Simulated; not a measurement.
# Si2C3: candidate structures, part 2 of 4

Aim: relax 2 candidate structures of Si2C3 by the same steps and rank them by energy.

DFT PBE, scalar-relativistic, plane waves, PAW.

### 4 Full relaxation (candidate A)

The input, input.yaml:

```yaml
crystal:
  lattice:
    - [4.5916595138, 0.0, 0.0]
    - [0.0, 4.5916595138, 0.0]
    - [0.0, 0.0, 4.5916595138]
  atoms:
    - { symbol: Si, position: [0.25, 0.25, 0.25] }
    - { symbol: Si, position: [0.25, 0.75, 0.75] }
    - { symbol: Si, position: [0.75, 0.75, 0.25] }
    - { symbol: Si, position: [0.75, 0.25, 0.75] }
    - { symbol: C, position: [0.0, 0.5, 0.5] }
    - { symbol: C, position: [0.0, 0.5, 0.0] }
    - { symbol: C, position: [0.5, 0.0, 0.5] }
    - { symbol: C, position: [0.0, 0.0, 0.5] }
    - { symbol: C, position: [0.5, 0.0, 0.0] }
    - { symbol: C, position: [0.5, 0.5, 0.0] }
basis:
  ecutwfc: 420
kpoints:
  mp_grid: { grid: [8, 8, 8] }
hamiltonian:
  xc: pbe
scf:
  occupations: { method: gaussian, width: 0.1 }
output:
  forces: true
  stress: true
  eigenvalues: true
  write_density: true
  write_potential: true
  elf: true
  volumetric_format: npy
relax:
  adjacent_minimum: "off"
  f_tol: 0.01
  max_steps: 80
  cell: { stress_tol: 0.05 }
```

On the command line:

```bash
$ dft run input.yaml --threads 1 --pin off --max-ram 2560MiB --backend cpu --events-out ev --progress --plain --runs-dir out
```

What it wrote, shortened:

```text
Warning: RAYON_NUM_THREADS=1 ignored (pool sized by the plan → 1); use --threads N
[...]
Pseudopotentials: kind: paw
Pseudopotential: Si, paw, valence charge 4, recommended cutoff 420 eV (normal), Si.paw
Pseudopotential: C, paw, valence charge 4, recommended cutoff 420 eV (normal), C.paw
Functional definition: PBE
[...]
Crystal: 10 atoms, lattice volume = 96.808 Å³
[...]
    - [4.5916595138, 0.0, 0.0]
    - [0.0, 4.5916595138, 0.0]
    - [0.0, 0.0, 4.5916595138]
  atoms:
    - { symbol: Si, position: [0.25, 0.25, 0.25] }
    - { symbol: Si, position: [0.25, 0.75, 0.75] }
    - { symbol: Si, position: [0.75, 0.75, 0.25] }
    - { symbol: Si, position: [0.75, 0.25, 0.75] }
    - { symbol: C, position: [0.0, 0.5, 0.5] }
    - { symbol: C, position: [0.0, 0.5, 0.0] }
    - { symbol: C, position: [0.5, 0.0, 0.5] }
    - { symbol: C, position: [0.0, 0.0, 0.5] }
    - { symbol: C, position: [0.5, 0.0, 0.0] }
    - { symbol: C, position: [0.5, 0.5, 0.0] }
```

It took 13 s on 1 thread of Arm Neoverse V2, shared host; peak memory 0.38 GiB.

Step by step:

| step | energy from step 1 (eV/cell) | largest force component (eV/Å) | pressure (GPa) | volume (Å³) |
| --- | --- | --- | --- | --- |
| 1 | 0.0000 | 0.0000 | 0.02 | 96.81 |
| 2 | 0.0000 | 0.0000 | 0.02 | 96.81 |

Step 1 is the start. Step 2 repeats the geometry before it on a plane-wave basis chosen anew for that cell, so its energy need not be comparable with the rows above.

|  | before | after | change |
| --- | --- | --- | --- |
| a (Å) | 4.592 | 4.592 | 0.0 % |
| b (Å) | 4.592 | 4.592 | 0.0 % |
| c (Å) | 4.592 | 4.592 | 0.0 % |
| volume (Å³/atom) | 9.68 | 9.68 | 0.0 % |
| shortest distance (Å) | 1.988 | 1.988 | 0.0 % |
| space group (0.01 Å) | Pn-3m | Pn-3m | same |

The run keeps the 48 symmetry operations of the start, so it could not have lowered the symmetry.

Density in a lattice plane of the grid's cell (edges 4.59 and 4.59 Å, at 0.000 of the third edge), which holds C.

Ten even steps from ' ' (0.06 e/Å³) to '@' (1.79 e/Å³):
```
            ..::==**%%@@@@@@%%**==::..          
            ..::--==**######**==--::..          
            ....::----======----::....          
              ......::::::::::......            
..........    ........::::::........    ........
::::::..............::::::::::..............::::
++++==--::......::::--======--::::......::--==++
%%%%**==::::....::==++######++==::....::::==**%%
@@@@%%++--::..::--++##%%@@%%##++--::..::--++%%@@
@@@@%%**--::::::--**%%@@@@@@%%**--::::::--**%%@@
@@@@%%++--::..::--++##%%@@%%##++--::..::--++%%@@
%%%%**==::::....::==++######++==::....::::==**%%
++++==--::......::::--======--::::......::--==++
::::::..............::::::::::..............::::
..........    ........::::::........    ........
              ......::::::::::......            
            ....::----======----::....          
            ..::--==**######**==--::..          
            ..::==**%%@@@@@@%%**==::..          
            ..::==##@@@@@@@@@@##==::..          
```
Columns run along the first of these edges and rows up along the second, over one cell in 24 and 20 even steps from the bottom left corner. Atoms in the plane (fractional): C at (0.50, 0.50), C at (0.00, 0.50), C at (0.50, 0.00).

ELF in the same plane.

Values, 12 rows by 12 columns:
```
0.07 0.10 0.25 0.61 0.83 0.74 0.48 0.74 0.83 0.61 0.25 0.10
0.26 0.25 0.25 0.39 0.60 0.66 0.64 0.66 0.60 0.39 0.25 0.25
0.67 0.61 0.39 0.25 0.30 0.35 0.36 0.35 0.30 0.25 0.39 0.61
0.85 0.83 0.60 0.30 0.43 0.60 0.64 0.60 0.43 0.30 0.60 0.83
0.56 0.74 0.66 0.35 0.60 0.65 0.45 0.65 0.60 0.35 0.66 0.74
0.04 0.48 0.64 0.36 0.64 0.45 0.05 0.45 0.64 0.36 0.64 0.48
0.56 0.74 0.66 0.35 0.60 0.65 0.45 0.65 0.60 0.35 0.66 0.74
0.85 0.83 0.60 0.30 0.43 0.60 0.64 0.60 0.43 0.30 0.60 0.83
0.67 0.61 0.39 0.25 0.30 0.35 0.36 0.35 0.30 0.25 0.39 0.61
0.26 0.25 0.25 0.39 0.60 0.66 0.64 0.66 0.60 0.39 0.25 0.25
0.07 0.10 0.25 0.61 0.83 0.74 0.48 0.74 0.83 0.61 0.25 0.10
0.03 0.07 0.26 0.67 0.85 0.56 0.04 0.56 0.85 0.67 0.26 0.07
```
Columns run along the first of these edges and rows up along the second, over one cell in 12 and 12 even steps from the bottom left corner. Atoms in the plane (fractional): C at (0.50, 0.50), C at (0.00, 0.50), C at (0.50, 0.00).

Both are smooth fields of the valence electrons: close to the nuclei they are not physical.

Maxima of ELF outside the ion cores: 0.89 on the C–Si line, 0.7 Å from C.

### 5 A run with other settings

input.yaml, as its differences from that of step 4:

```diff
@@ -24,14 +24,7 @@
   occupations: { method: gaussian, width: 0.1 }
+  max_iter: 100
 output:
   forces: true
+  eigenvalues: true
   stress: true
-  eigenvalues: true
-  write_density: true
-  write_potential: true
-  elf: true
-  volumetric_format: npy
-relax:
-  adjacent_minimum: "off"
-  f_tol: 0.01
-  max_steps: 80
-  cell: { stress_tol: 0.05 }
+total_charge: 0.5
```

On the command line:

```bash
$ dft run input.yaml --threads 1 --pin off --max-ram 2560MiB --backend cpu --events-out ev --progress --plain --runs-dir out
```

What it wrote, shortened:

```text
Warning: RAYON_NUM_THREADS=1 ignored (pool sized by the plan → 1); use --threads N
[...]
[... 4 set-up lines as earlier in the session ...]
[...]
Crystal: 10 atoms, lattice volume = 96.808 Å³
[...]
  atom   5  C     -0.00000000    -0.00000000     0.00000000
  atom   6  C      0.00000000     0.00000000     0.00000000
  atom   7  C     -0.00000000    -0.00000000    -0.00000000
  atom   8  C      0.00000000     0.00000000    -0.00000000
[...]
--- Stress (GPa, compression-positive) ---
        2.294131       0.000000       0.000000
       -0.000000       2.294131       0.000000
       -0.000000       0.000000       2.294131
  P = ⅓ Tr σ = 2.2941 GPa (22.941 kbar)
--- Band table (eV; the first three rows and the last of 35) ---
[...]
```

It took 5.4 s on 1 thread of Arm Neoverse V2, shared host; peak memory 0.36 GiB.

### 6 Can this result be trusted?

This run ends as converged. That alone doesn't make the input a sound one.

In the input, total_charge is 0.5. The typed charge changes the electron count, so this is no longer the system that was meant.

The way back: delete total_charge (the default then holds).

```
    run     ending   energy change  pressure (GPa)  gap (eV)  force (eV/Å)  cycles   time
 step 4  converged               -             0.0      0.00          0.00       -   13 s
altered  converged  not comparable             2.3      0.00          0.00       6  5.4 s
```

Total energies don't compare across a change of charge; the pressure goes from 0.0 to 2.3 GPa. A charged periodic cell is neutralised by a uniform background, so its energy and pressure also depend on the cell's size.

### 7 Candidate B: corundum type (R-3c, No. 167)

The structure is trigonal, space group R-3c (No. 167). Conventional cell: a = 5.138 Å, b = 5.138 Å, c = 14.027 Å, α = 90.00°, β = 90.00°, γ = 120.00°. Around Si (site symmetry 3) lie 6 C at 2.00 to 2.13 Å. C (site symmetry 2) has 4 Si at 2.00 to 2.13 Å as nearest neighbours.

```
Si C
1.0
     2.56879    1.48309    4.67558
    -2.56879    1.48309    4.67558
     0.00000   -2.96618    4.67558
Si C
4 6
Direct
  0.85218 0.85218 0.85218
  0.64782 0.64782 0.64782
  0.14782 0.14782 0.14782
  0.35218 0.35218 0.35218
  0.05625 0.44375 0.75000
  0.75000 0.05625 0.44375
  0.44375 0.75000 0.05625
  0.94375 0.55625 0.25000
  0.25000 0.94375 0.55625
  0.55625 0.25000 0.94375
```

### 8 Probe: one point at the start (candidate B)

The input, input.yaml:

```yaml
crystal:
  lattice:
    - [2.5687863228, 1.483089475, 4.6755768637]
    - [-2.5687863228, 1.483089475, 4.6755768637]
    - [0.0, -2.96617895, 4.6755768637]
  atoms:
    - { symbol: Si, position: [0.85218, 0.85218, 0.85218] }
    - { symbol: Si, position: [0.64782, 0.64782, 0.64782] }
    - { symbol: Si, position: [0.14782, 0.14782, 0.14782] }
    - { symbol: Si, position: [0.35218, 0.35218, 0.35218] }
    - { symbol: C, position: [0.05625, 0.44375, 0.75] }
    - { symbol: C, position: [0.75, 0.05625, 0.44375] }
    - { symbol: C, position: [0.44375, 0.75, 0.05625] }
    - { symbol: C, position: [0.94375, 0.55625, 0.25] }
    - { symbol: C, position: [0.25, 0.94375, 0.55625] }
    - { symbol: C, position: [0.55625, 0.25, 0.94375] }
basis:
  ecutwfc: 420
kpoints:
  mp_grid: { grid: [6, 6, 6] }
hamiltonian:
  xc: pbe
scf:
  occupations: { method: gaussian, width: 0.1 }
  lower_state_search: "off"
output:
  forces: true
  stress: true
  eigenvalues: true
```

On the command line:

```bash
$ dft run input.yaml --threads 1 --pin off --max-ram 2560MiB --backend cpu --events-out ev --progress --plain --runs-dir out
```

What it wrote, shortened:

```text
[...]
SCF converged after 6 iterations
Free energy (F): -4035.332231 eV
[...]
E sigma→0 (E₀):  -4035.320170 eV
Entropy (-TS):   -0.024122 eV (-2.412 meV/atom)
Fermi energy:    8.220363 eV
[...]
--- Forces (eV/Å), atoms counted from 1 ---
  atom   1  Si    -0.00000000    -0.00000000     0.24060211
  atom   2  Si    -0.00000000     0.00000000    -0.24060211
  atom   3  Si     0.00000000     0.00000000    -0.24060211
[...]
  atom   5  C      0.54842736     0.00000000     0.00000000
  atom   6  C     -0.27421368     0.47495202     0.00000000
  atom   7  C     -0.27421368    -0.47495202     0.00000000
  atom   8  C     -0.54842736     0.00000000     0.00000000
[...]
--- Stress (GPa, compression-positive) ---
      -15.940336       0.000000       0.000000
       -0.000000     -15.940336      -0.000000
       -0.000000      -0.000000     -15.598663
  P = ⅓ Tr σ = -15.8264 GPa (-158.264 kbar)
--- Band table (eV; the first three rows and the last of 32) ---
[...]
```

It took 5.8 s on 1 thread of Arm Neoverse V2, shared host; peak memory 0.38 GiB.

From the probe: pressure -15.8 GPa, largest force 0.55 eV/Å, gap on this mesh none (metal). With stress or forces this large, a rough relaxation on a coarse mesh goes ahead of the careful one.

(Continued in part 3 of 4.)
